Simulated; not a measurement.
# CdSe: one candidate structure

Aim: relax CdSe from this start, AuCd (B19) type (Pmma, No. 51), and see where it ends.

Program: an electronic-structure code. Level of theory: DFT PBE, scalar-relativistic, plane waves, PAW. These are calculated values, not measurements.

## 1. The system as given

Symmetry: Pmma, No. 51, orthorhombic system. Conventional cell: a = 5.563 Å, b = 3.681 Å, c = 5.679 Å, α = 90.00°, β = 90.00°, γ = 90.00°. Around Cd (site symmetry mm2) lie 8 Se at 3.38 to 3.41 Å and 4 Cd at 3.50 to 3.68 Å. Around Se (site symmetry mm2) lie 8 Cd at 3.38 to 3.41 Å.

As a file:

```
CELL_PARAMETERS angstrom
5.56252 0.00000 0.00000
0.00000 3.68108 0.00000
0.00000 0.00000 5.67938
ATOMIC_POSITIONS crystal
Cd 0.75000 0.00000 0.68700
Cd 0.25000 0.00000 0.31300
Se 0.75000 0.50000 0.18800
Se 0.25000 0.50000 0.81200
```

## 2. Quick check of gap, pressure and forces

input.yaml reads:

```yaml
crystal:
  lattice:
    - [5.5625180561, 0.0, 0.0]
    - [0.0, 3.6810781253, 0.0]
    - [0.0, 0.0, 5.6793776791]
  atoms:
    - { symbol: Cd, position: [0.75, 0.0, 0.687] }
    - { symbol: Cd, position: [0.25, 0.0, 0.313] }
    - { symbol: Se, position: [0.75, 0.5, 0.188] }
    - { symbol: Se, position: [0.25, 0.5, 0.812] }
basis:
  ecutwfc: 420
kpoints:
  mp_grid: { grid: [4, 6, 4] }
hamiltonian:
  xc: pbe
scf:
  occupations: { method: gaussian, width: 0.1 }
  lower_state_search: "off"
output:
  forces: true
  stress: true
  eigenvalues: true
```

Started as:

```sh
dft run input.yaml --threads 1 --pin off --max-ram 2560MiB --backend cpu --events-out ev --progress --plain --runs-dir out
```

Log, cut to the lines that bear on the results:

```text
Warning: RAYON_NUM_THREADS=1 ignored (pool sized by the plan → 1); use --threads N
[...]
Pseudopotentials: kind: paw
Pseudopotential: Cd, paw, valence charge 20, recommended cutoff 420 eV (normal), Cd.paw
Pseudopotential: Se, paw, valence charge 16, recommended cutoff 420 eV (normal), Se.paw
Functional definition: PBE
[...]
Crystal: 4 atoms, lattice volume = 116.291 Å³
Basis set: ecut = 420 eV, 2277 PW (Γ), exchange–correlation on 80×50×80 points (8 copies of the dense FFT grid, shifted against one another)
Bands: 44, of which v1, the nominal top of the filled ones, is band 36 counted from 1 (35 counted from 0)
Symmetry: 8 space group operations
Space group: Pmma (ITA 51), of the structure as read, at distance tolerance 4.9e-5 Å
[...]
SCF converged after 7 iterations
Free energy (F): -27446.056676 eV
[...]
E sigma→0 (E₀):  -27446.047173 eV
Entropy (-TS):   -0.019005 eV (-4.751 meV/atom)
Fermi energy:    7.577639 eV
[...]
--- Forces (eV/Å), atoms counted from 1 ---
  atom   1  Cd    -0.00000000    -0.00000000     0.15375659
  atom   2  Cd     0.00000000     0.00000000    -0.15375659
  atom   3  Se     0.00000000     0.00000000     0.64506143
  atom   4  Se    -0.00000000    -0.00000000    -0.64506143
[...]
--- Stress (GPa, compression-positive) ---
       -6.990466       0.000000       0.000000
        0.000000      -7.681655       0.000000
        0.000000       0.000000      -8.515803
  P = ⅓ Tr σ = -7.7293 GPa (-77.293 kbar)
--- Band table (eV; the first three rows and the last of 36) ---
[...]
```

Run time: 2.7 s. Hardware: 1 thread of AMD EPYC 9R45 (Zen 5), shared host; peak memory 0.46 GiB.

From the probe: pressure -7.7 GPa, largest force 0.65 eV/Å, gap on this mesh none (metal). With stress or forces this large, a rough relaxation on a coarse mesh goes ahead of the careful one.

## 3. Coarse relaxation

input.yaml: that of step 2 with these lines changed.

```diff
@@ -23 +23,6 @@
   eigenvalues: true
+relax:
+  adjacent_minimum: "off"
+  f_tol: 0.04
+  max_steps: 70
+  cell: { stress_tol: 0.4 }
```

Started as:

```sh
dft run input.yaml --threads 1 --pin off --max-ram 2560MiB --backend cpu --events-out ev --progress --plain --runs-dir out
```

Log:

```text
Warning: RAYON_NUM_THREADS=1 ignored (pool sized by the plan → 1); use --threads N
Engine: dft, x86_64-unknown-linux-gnu
[... 4 set-up lines as earlier in the session ...]
  parameter kappa = 0.804
  parameter beta = 0.06672455060314922
  exchange = pbe_x(kappa = kappa, mu = beta*pi^2/3)
  correlation = pbe_c(beta = beta)
Crystal: 4 atoms, lattice volume = 116.291 Å³
Basis set: ecut = 420 eV, 2277 PW (Γ), exchange–correlation on 80×50×80 points (8 copies of the dense FFT grid, shifted against one another)
Bands: 44, of which v1, the nominal top of the filled ones, is band 36 counted from 1 (35 counted from 0)
[... 2 set-up lines as earlier in the session ...]
k-points: 36 of 96
Non-local potential: Cd, projectors of the file, l = 0: 3, l = 1: 2, l = 2: 2, l = 3: 1
Non-local potential: Se, projectors of the file, l = 0: 2, l = 1: 2, l = 2: 3, l = 3: 1
PAW form: soft (Blöchl's): semilocal exchange-correlation on the pseudo side does not see the compensation charge
PAW one-centre angular grid: Cd, 590 points (default); XC on 64 Gauss nodes
PAW one-centre angular grid: Se, 590 points (default); XC on 64 Gauss nodes
Initial density: superposition of atomic densities (neutral atoms: chi_scale 0, normalization atom), corrected by the library's trained network
Initial wavefunctions: pseudopotential atomic-orbital guess
Functional: x = pbe(κ = 0.804, μ = 0.2195149727645171), c = pbe(β = 0.06672455060314922)
SCF iter   1: F=—  HF=-27446.059075 eV  |F-HF|=—  |Δ(HF+E_count)|=         —  Δρ=2.82e-3  dr2=2.35e-2  ethr=1.77e-3  ⟨swp⟩=6.2  Hψ=5620  notcnv=0  defer=22
preconditioner: auto → Kerker (q_TF=auto, 2.519 Å⁻¹)  [metal: Δε(μ)=0.013 eV  Ē_g=10.805 eV  σ=0.100 eV  W_gap=0.07  n_scr=38 (ndim 8)  ℏωp=20.7 eV  f_vac=0.004  D(μ)=3.68/eV (n_scr^D=30)]
SCF iter   2: F=—  HF=-27446.057798 eV  |F-HF|=—  |Δ(HF+E_count)|=   1.28e-3  Δρ=1.65e-3  dr2=8.51e-3  ethr=3.26e-5  ⟨swp⟩=1.3  Hψ=1887  notcnv=0  defer=27
SCF iter   3: F=—  HF=-27446.056699 eV  |F-HF|=—  |Δ(HF+E_count)|=   1.10e-3  Δρ=3.56e-4  dr2=4.50e-4  ethr=1.18e-5  ⟨swp⟩=1.7  Hψ=1573  notcnv=0  defer=27
SCF iter   4: F=—  HF=-27446.056633 eV  |F-HF|=—  |Δ(HF+E_count)|=   6.63e-5  Δρ=1.56e-4  dr2=3.65e-5  ethr=6.25e-7  ⟨swp⟩=2.4  Hψ=2441  notcnv=0  defer=27
SCF iter   5: F=—  HF=-27446.056676 eV  |F-HF|=—  |Δ(HF+E_count)|=   4.32e-5  Δρ=5.09e-5  dr2=5.68e-6  ethr=5.07e-8  ⟨swp⟩=2.0  Hψ=2148  notcnv=0  defer=27
SCF iter   6: F=—  HF=-27446.056676 eV  |F-HF|=—  |Δ(HF+E_count)|=   3.08e-7  Δρ=1.51e-5  dr2=3.83e-7  ethr=7.89e-9  ⟨swp⟩=2.0  Hψ=2010  notcnv=0  defer=27
SCF iter   7: F=-27446.056676 eV  HF=-27446.056676 eV  |F-HF|=2.29e-8  |Δ(HF+E_count)|=   5.44e-8  Δρ=7.40e-6  dr2=6.07e-8  ethr=1.39e-10  ⟨swp⟩=8.6  Hψ=6657  notcnv=0
SCF 1 converged in 7 iterations: F = -27446.056676 eV  dr2 = 6.07e-8
relax step   1: F+E_penalty+E_count = -27446.05667601 eV  Δ(F+E_penalty+E_count) = +0.000e0 eV  max|allowed force component| = 6.451e-1 eV/Å  Δτ_max = 0.0000 Å  P = -7.729 GPa  Ω = 116.291 Å³  (7 SCF iters, dr2 threshold 1.00e-7 eV, accepted)
Crystal: 4 atoms, lattice volume = 102.717 Å³
Basis set: ecut = 420 eV, 1957 PW (Γ), exchange–correlation on 80×50×80 points (8 copies of the dense FFT grid, shifted against one another)
Initial density: handed on by an earlier stage of this run
Initial wavefunctions: those handed on with the density
iter 1 solved again at ethr=2.14e-4 eV; its pass at ethr=3.10e-3 eV (dr2=1.54e-1 eV) is discarded
SCF iter   1: F=—  HF=-27446.882468 eV  |F-HF|=—  |Δ(HF+E_count)|=         —  Δρ=1.23e-2  dr2=1.54e-1  ethr=2.14e-4  ⟨swp⟩=1.5  Hψ=7122  notcnv=0
preconditioner: auto → Kerker (q_TF=auto, 2.571 Å⁻¹)  [metal: Δε(μ)=0.053 eV  Ē_g=11.401 eV  σ=0.100 eV  W_gap=0.28  n_scr=30 (ndim 8)  ℏωp=22.0 eV  f_vac=0.000  D(μ)=3.05/eV (n_scr^D=18)]
SCF iter   2: F=—  HF=-27446.842893 eV  |F-HF|=—  |Δ(HF+E_count)|=   3.96e-2  Δρ=6.35e-3  dr2=4.35e-2  ethr=2.14e-4  ⟨swp⟩=2.0  Hψ=1869  notcnv=0
SCF iter   3: F=—  HF=-27446.830604 eV  |F-HF|=—  |Δ(HF+E_count)|=   1.23e-2  Δρ=9.09e-4  dr2=7.28e-4  ethr=6.05e-5  ⟨swp⟩=2.8  Hψ=2907  notcnv=0
SCF iter   4: F=—  HF=-27446.830796 eV  |F-HF|=—  |Δ(HF+E_count)|=   1.91e-4  Δρ=3.84e-4  dr2=1.49e-4  ethr=1.01e-6  ⟨swp⟩=2.0  Hψ=2619  notcnv=0
SCF iter   5: F=—  HF=-27446.830835 eV  |F-HF|=—  |Δ(HF+E_count)|=   3.93e-5  Δρ=1.45e-4  dr2=2.89e-5  ethr=2.06e-7  ⟨swp⟩=2.1  Hψ=2583  notcnv=0
SCF iter   6: F=—  HF=-27446.830834 eV  |F-HF|=—  |Δ(HF+E_count)|=   3.56e-7  Δρ=6.71e-5  dr2=7.14e-6  ethr=4.01e-8  ⟨swp⟩=2.0  Hψ=2582  notcnv=0
SCF iter   7: F=—  HF=-27446.830834 eV  |F-HF|=—  |Δ(HF+E_count)|=   4.04e-7  Δρ=2.52e-5  dr2=9.03e-7  ethr=9.92e-9  ⟨swp⟩=2.0  Hψ=2586  notcnv=0
SCF iter   8: F=-27446.830834 eV  HF=-27446.830834 eV  |F-HF|=2.55e-8  |Δ(HF+E_count)|=   2.84e-9  Δρ=8.84e-6  dr2=9.29e-8  ethr=5.56e-10  ⟨swp⟩=5.2  Hψ=6513  notcnv=0
SCF 2 converged in 8 iterations: F = -27446.830834 eV  dr2 = 9.29e-8
relax step   2: F+E_penalty+E_count = -27446.83083404 eV  Δ(F+E_penalty+E_count) = -7.742e-1 eV  max|allowed force component| = 5.914e-1 eV/Å  Δτ_max = 0.1339 Å  P = -5.558 GPa  Ω = 102.717 Å³  energy of the carried Pulay correction = +2.937e-3 eV  (8 SCF iters, dr2 threshold 4.00e-7 eV, accepted)
Crystal: 4 atoms, lattice volume = 90.644 Å³
Basis set: ecut = 420 eV, 1803 PW (Γ), exchange–correlation on 80×50×80 points (8 copies of the dense FFT grid, shifted against one another)
iter 1 solved again at ethr=2.90e-4 eV; its pass at ethr=3.10e-3 eV (dr2=2.09e-1 eV) is discarded
SCF iter   1: F=—  HF=-27447.286981 eV  |F-HF|=—  |Δ(HF+E_count)|=         —  Δρ=1.48e-2  dr2=2.08e-1  ethr=2.90e-4  ⟨swp⟩=1.4  Hψ=7459  notcnv=0
preconditioner: auto → Kerker (q_TF=auto, 2.626 Å⁻¹)  [metal: Δε(μ)=0.050 eV  Ē_g=11.979 eV  σ=0.100 eV  W_gap=0.28  n_scr=30 (ndim 8)  ℏωp=23.4 eV  f_vac=0.000  D(μ)=2.01/eV (n_scr^D=10)]
SCF iter   2: F=—  HF=-27447.233151 eV  |F-HF|=—  |Δ(HF+E_count)|=   5.38e-2  Δρ=7.83e-3  dr2=6.04e-2  ethr=2.89e-4  ⟨swp⟩=2.0  Hψ=1915  notcnv=0
SCF iter   3: F=—  HF=-27447.214330 eV  |F-HF|=—  |Δ(HF+E_count)|=   1.88e-2  Δρ=1.15e-3  dr2=1.09e-3  ethr=8.39e-5  ⟨swp⟩=2.0  Hψ=2880  notcnv=0
SCF iter   4: F=—  HF=-27447.214491 eV  |F-HF|=—  |Δ(HF+E_count)|=   1.61e-4  Δρ=6.33e-4  dr2=3.18e-4  ethr=1.51e-6  ⟨swp⟩=2.0  Hψ=2705  notcnv=0  defer=1
SCF iter   5: F=—  HF=-27447.214464 eV  |F-HF|=—  |Δ(HF+E_count)|=   2.73e-5  Δρ=3.49e-4  dr2=9.60e-5  ethr=4.42e-7  ⟨swp⟩=2.0  Hψ=2534  notcnv=0  defer=1
SCF iter   6: F=—  HF=-27447.214459 eV  |F-HF|=—  |Δ(HF+E_count)|=   4.46e-6  Δρ=8.88e-5  dr2=1.49e-5  ethr=1.33e-7  ⟨swp⟩=2.3  Hψ=2766  notcnv=0  defer=1
SCF iter   7: F=—  HF=-27447.214458 eV  |F-HF|=—  |Δ(HF+E_count)|=   1.37e-6  Δρ=2.41e-5  dr2=9.56e-7  ethr=2.07e-8  ⟨swp⟩=2.2  Hψ=2261  notcnv=0  defer=1
SCF iter   8: F=-27447.214458 eV  HF=-27447.214458 eV  |F-HF|=3.01e-8  |Δ(HF+E_count)|=   4.09e-9  Δρ=6.25e-6  dr2=7.43e-8  ethr=5.56e-10  ⟨swp⟩=6.0  Hψ=6080  notcnv=0
SCF 3 converged in 8 iterations: F = -27447.214458 eV  dr2 = 7.43e-8
relax step   3: F+E_penalty+E_count = -27447.21445785 eV  Δ(F+E_penalty+E_count) = -3.836e-1 eV  max|allowed force component| = 2.586e-1 eV/Å  Δτ_max = 0.1788 Å  P = +0.076 GPa  Ω = 90.644 Å³  energy of the carried Pulay correction = +6.152e-3 eV  (8 SCF iters, dr2 threshold 4.00e-7 eV, accepted)
[... 12 lines left out ...]
relax step   4: F+E_penalty+E_count = -27447.29227432 eV  Δ(F+E_penalty+E_count) = -7.782e-2 eV  max|allowed force component| = 1.581e-1 eV/Å  Δτ_max = 0.1119 Å  P = -0.078 GPa  Ω = 90.178 Å³  energy of the carried Pulay correction = +6.290e-3 eV  (7 SCF iters, dr2 threshold 4.00e-7 eV, accepted)
[... 13 lines left out ...]
relax step   5: F+E_penalty+E_count = -27447.26145137 eV  Δ(F+E_penalty+E_count) = +3.082e-2 eV  max|allowed force component| = 5.522e-2 eV/Å  Δτ_max = 0.1182 Å  P = +1.429 GPa  Ω = 88.045 Å³  energy of the carried Pulay correction = +6.939e-3 eV  (8 SCF iters, dr2 threshold 4.00e-7 eV, rejected (line search))
[... 13 lines left out ...]
relax step   6: F+E_penalty+E_count = -27447.31978439 eV  Δ(F+E_penalty+E_count) = -2.751e-2 eV  max|allowed force component| = 3.884e-2 eV/Å  Δτ_max = 0.0900 Å  P = -0.418 GPa  Ω = 90.280 Å³  energy of the carried Pulay correction = +6.260e-3 eV  (9 SCF iters, accepted)
[... 11 lines left out ...]
relax step   7: F+E_penalty+E_count = -27447.32268601 eV  Δ(F+E_penalty+E_count) = -2.902e-3 eV  max|allowed force component| = 1.975e-2 eV/Å  Δτ_max = 0.0226 Å  P = +0.047 GPa  Ω = 89.556 Å³  energy of the carried Pulay correction = +6.477e-3 eV  (6 SCF iters, dr2 threshold 4.00e-7 eV, accepted)
Basis set: ecut = 420 eV, 1795 PW (Γ), exchange–correlation on 72×48×72 points (8 copies of the dense FFT grid, shifted against one another)
Initial wavefunctions: pseudopotential atomic-orbital guess (no wavefunctions were taken with the density)
iter 1 solved again at ethr=6.80e-8 eV; its pass at ethr=3.10e-3 eV (dr2=4.89e-5 eV) is discarded
SCF iter   1: F=—  HF=-27447.318328 eV  |F-HF|=—  |Δ(HF+E_count)|=         —  Δρ=4.44e-4  dr2=2.60e-5  ethr=6.80e-8  ⟨swp⟩=3.0  Hψ=8774  notcnv=0
preconditioner: auto → Kerker (q_TF=auto, 2.631 Å⁻¹)  [metal: Δε(μ)=0.091 eV  Ē_g=11.910 eV  σ=0.100 eV  W_gap=0.44  n_scr=30 (ndim 8)  ℏωp=23.5 eV  f_vac=0.000  D(μ)=0.73/eV (n_scr^D=4)]
SCF iter   2: F=—  HF=-27447.318291 eV  |F-HF|=—  |Δ(HF+E_count)|=   3.65e-5  Δρ=2.17e-4  dr2=7.18e-6  ethr=3.61e-8  ⟨swp⟩=2.0  Hψ=2678  notcnv=0
SCF iter   3: F=—  HF=-27447.318296 eV  |F-HF|=—  |Δ(HF+E_count)|=   4.44e-6  Δρ=6.19e-5  dr2=1.13e-6  ethr=9.97e-9  ⟨swp⟩=2.3  Hψ=2610  notcnv=0
SCF iter   4: F=—  HF=-27447.318317 eV  |F-HF|=—  |Δ(HF+E_count)|=   2.13e-5  Δρ=7.76e-6  dr2=3.65e-8  ethr=1.56e-9  ⟨swp⟩=2.0  Hψ=2061  notcnv=0
SCF iter   5: F=—  HF=-27447.318317 eV  |F-HF|=—  |Δ(HF+E_count)|=  6.95e-10  Δρ=2.91e-6  dr2=1.02e-8  ethr=5.07e-11  ⟨swp⟩=2.0  Hψ=2584  notcnv=0
SCF iter   6: F=—  HF=-27447.318317 eV  |F-HF|=—  |Δ(HF+E_count)|=   1.01e-9  Δρ=1.37e-6  dr2=3.19e-9  ethr=1.42e-11  ⟨swp⟩=2.0  Hψ=2561  notcnv=0
SCF iter   7: F=-27447.318317 eV  HF=-27447.318317 eV  |F-HF|=1.35e-10  |Δ(HF+E_count)|=  1.09e-11  Δρ=3.61e-7  dr2=2.69e-10  ethr=3.56e-12  ⟨swp⟩=3.3  Hψ=4342  notcnv=0
SCF 8 converged in 7 iterations: F = -27447.318317 eV  dr2 = 2.69e-10
relax step   8: F+E_penalty+E_count = -27447.31831719 eV  Δ(F+E_penalty+E_count) = +4.369e-3 eV  max|allowed force component| = 1.975e-2 eV/Å  Δτ_max = 0.0000 Å  P = +0.011 GPa  Ω = 89.556 Å³  stress off target by 2.95e-1 GPa  SCF on the basis re-selected at this cell (its energy is not comparable with the rows above)  (7 SCF iters)
basis re-selected at this cell: Δ(F+E_penalty+E_count) = +4.369e-3 eV, ΔP = -0.036 GPa vs the last step (what re-selecting the basis moved, of the pressure what is left beyond the Pulay correction that the steps carried, after the strain that the cell walked since its last selection, with what the two solves' SCF thresholds leave and, on support functions, any second-order correction that the steps lacked; it is no measure of the basis error at this ecutwfc). The dense FFT grid was sized anew with the basis: this SCF ran on 36×24×36 points, the steps before it on 40×25×40, so part of this shift can come from that change (see relax.cell in the input reference). This SCF's stress stands 2.95e-1 GPa from its target on what of the cell is left free (relax.cell.stress_tol is 4.00e-1 GPa) and its largest allowed force component is 1.98e-2 eV/Å (relax.f_tol is 4.00e-2 eV/Å): within both
SCF converged after 7 iterations
Free energy (F): -27447.318317 eV
Harris-Foulkes:  -27447.318317 eV  (|F-HF|=1.35e-10)
Internal energy: -27447.314692 eV  (E = F + TS)
E sigma→0 (E₀):  -27447.316505 eV
Entropy (-TS):   -0.003625 eV (-0.906 meV/atom)
Fermi energy:    11.506355 eV
--- Per-component energies (eV) ---
  E_band       = -1543.865568
  E_kinetic    = 1244.856136
  E_local      = -10415.055153  (includes V_loc(G=0)·N_el)
  E_nonlocal   = -1122.633126
  E_hartree    = 5016.603588
  E_xc         = -560.517249
  E_vxc        = -637.780315  (∫ρ·V_xc dr)
  E_paw        = -11991.213602  (= ΣΔE_a)
  E_vpaw       = -646.459720  (= ΣTr[D̂ρ^β])
  E_aug_tail   = -0.001098  (compensation charges beyond the density's cutoff)
  E_ewald      = -9619.354189
  E_smearing   = -0.003625  (= −TS)
  E_closure    = 0.000000  (closes the sum)
  Σ components = -27447.318317   (vs F -27447.318317, Δ=0.00e0)
--- Forces (eV/Å), atoms counted from 1 ---
  atom   1  Cd    -0.00000000    -0.00000000     0.01975150
  atom   2  Cd     0.00000000     0.00000000    -0.01975150
  atom   3  Se    -0.00000000    -0.00000000     0.00423864
  atom   4  Se     0.00000000     0.00000000    -0.00423864
  max |Σ_I F_I| component: 0.00e0 eV/Å
--- Stress (GPa, compression-positive) ---
       -0.203074      -0.000000       0.000000
       -0.000000       0.295405       0.000000
        0.000000       0.000000      -0.058578
  P = ⅓ Tr σ = 0.0113 GPa (0.113 kbar)
--- Band table (eV; the first three rows and the last of 36) ---
  k-point 0: bands = ["-90.9829", "-90.9828", "-52.0644", "-52.0642", "-52.0431", "-52.0418", "-52.0403", "-52.0390", "-35.9751", "-35.9747", "-35.9574", "-35.9572", "-35.9473", "-35.9471", "-35.8918", "-35.8913", "-35.8910", "-35.8906", "-2.1770", "-1.2411", "2.6479", "2.7314", "2.8991", "3.1923", "3.2235", "3.2287", "3.2901", "3.2982", "3.3322", "3.5068", "6.9411", "6.9780", "9.2941", "9.5987", "9.6510", "9.7531", "11.8470", "12.6866", "17.0702", "18.7183", "19.6749", "19.8669", "20.5519", "21.0166"]
  k-point 1: bands = ["-90.9829", "-90.9828", "-52.0643", "-52.0642", "-52.0429", "-52.0420", "-52.0401", "-52.0391", "-35.9750", "-35.9747", "-35.9573", "-35.9572", "-35.9472", "-35.9471", "-35.8916", "-35.8912", "-35.8910", "-35.8908", "-2.0161", "-1.3373", "2.6608", "2.7174", "2.9448", "3.1387", "3.2319", "3.2332", "3.2452", "3.2805", "3.2808", "3.3027", "6.6869", "7.3092", "7.8831", "9.1175", "10.7487", "12.0265", "12.1227", "12.6349", "17.7491", "18.1318", "18.1761", "19.0470", "19.7365", "20.8297"]
  k-point 2: bands = ["-90.9829", "-90.9828", "-52.0643", "-52.0643", "-52.0425", "-52.0424", "-52.0397", "-52.0395", "-35.9749", "-35.9749", "-35.9573", "-35.9573", "-35.9472", "-35.9472", "-35.8912", "-35.8912", "-35.8911", "-35.8911", "-1.6459", "-1.6452", "2.6849", "2.6908", "3.0649", "3.0860", "3.0922", "3.1066", "3.2477", "3.2509", "3.2538", "3.2600", "6.8605", "6.9174", "8.1311", "8.1622", "12.3915", "12.3987", "13.3052", "13.3080", "16.0819", "16.1336", "18.9722", "19.0800", "19.7676", "19.7758"]
  k-point 35: bands = ["-90.9823", "-90.9823", "-52.0768", "-52.0768", "-52.0417", "-52.0417", "-52.0385", "-52.0385", "-35.9696", "-35.9696", "-35.9586", "-35.9586", "-35.9485", "-35.9485", "-35.8911", "-35.8911", "-35.8910", "-35.8910", "-0.6005", "-0.6005", "2.9955", "2.9955", "3.0809", "3.0809", "3.1317", "3.1317", "3.3497", "3.3497", "3.4613", "3.4613", "6.8814", "6.8814", "7.5876", "7.5876", "10.6689", "10.6689", "11.3945", "11.3945", "17.5110", "17.5110", "18.4010", "18.4010", "19.4378", "19.4378"]
--- Relaxed structure (7 steps of the walk, 6 accepted, 1 SCFs on fresh bases) ---
  F+E_penalty+E_count = -27447.31831719 eV   max|allowed force component| = 1.975e-2 eV/Å   (the final SCF, on the basis selected at the relaxed cell)
  cell:  # Å, volume = 89.5560 Å³
    - [5.2220115196449495, 4.499352724752757e-33, -4.6090930351125804e-33]
    - [4.429958116658543e-33, 3.2190661952796185, -6.826492835506607e-33]
    - [-4.705922720701559e-33, -1.0532303232046346e-32, 5.327544498172906]
  atoms:
    - { symbol: Cd, position: [0.7499999999999998, 1.4142675606748942e-34, 0.7459289877323549] }
    - { symbol: Cd, position: [0.24999999999999997, -2.0846140345207976e-34, 0.2540710122676452] }
    - { symbol: Se, position: [0.7499999999999998, 0.5, 0.24908407571247704] }
    - { symbol: Se, position: [0.24999999999999997, 0.5, 0.7509159242875233] }
```

Run time: 28 s. Hardware: 1 thread of AMD EPYC 9R45 (Zen 5), shared host; peak memory 0.49 GiB.

Relaxation path:

```
step  E - E(step 1) (eV/cell)  largest force component (eV/Å)  pressure (GPa)  volume (Å³)
   1                   0.0000                          0.6451           -7.73       116.29
   2                  -0.7742                          0.5914           -5.56       102.72
   3                  -1.1578                          0.2586            0.08        90.64
   4                  -1.2356                          0.1581           -0.08        90.18
   5                  -1.2048                          0.0552            1.43        88.05
   6                  -1.2631                          0.0388           -0.42        90.28
   7                  -1.2660                          0.0197            0.05        89.56
   8                  -1.2616                          0.0198            0.01        89.56
```

Step 1 is the start. Step 8 repeats the geometry before it on a plane-wave basis chosen anew for that cell, so its energy need not be comparable with the rows above. Step 5 was tried and not accepted.

|  | before | after | change |
| --- | --- | --- | --- |
| a (Å) | 5.563 | 5.222 | -6.1 % |
| b (Å) | 3.681 | 3.219 | -12.6 % |
| c (Å) | 5.679 | 5.328 | -6.2 % |
| volume (Å³/atom) | 29.07 | 22.39 | -23.0 % |
| shortest distance (Å) | 3.379 | 3.067 | -9.2 % |
| space group (0.01 Å) | Pmma | Pmma | same |

Forces and stress were held to the start's 8 operations: a distortion of lower symmetry was not tested.

(Part 1 of 3 ends here.)
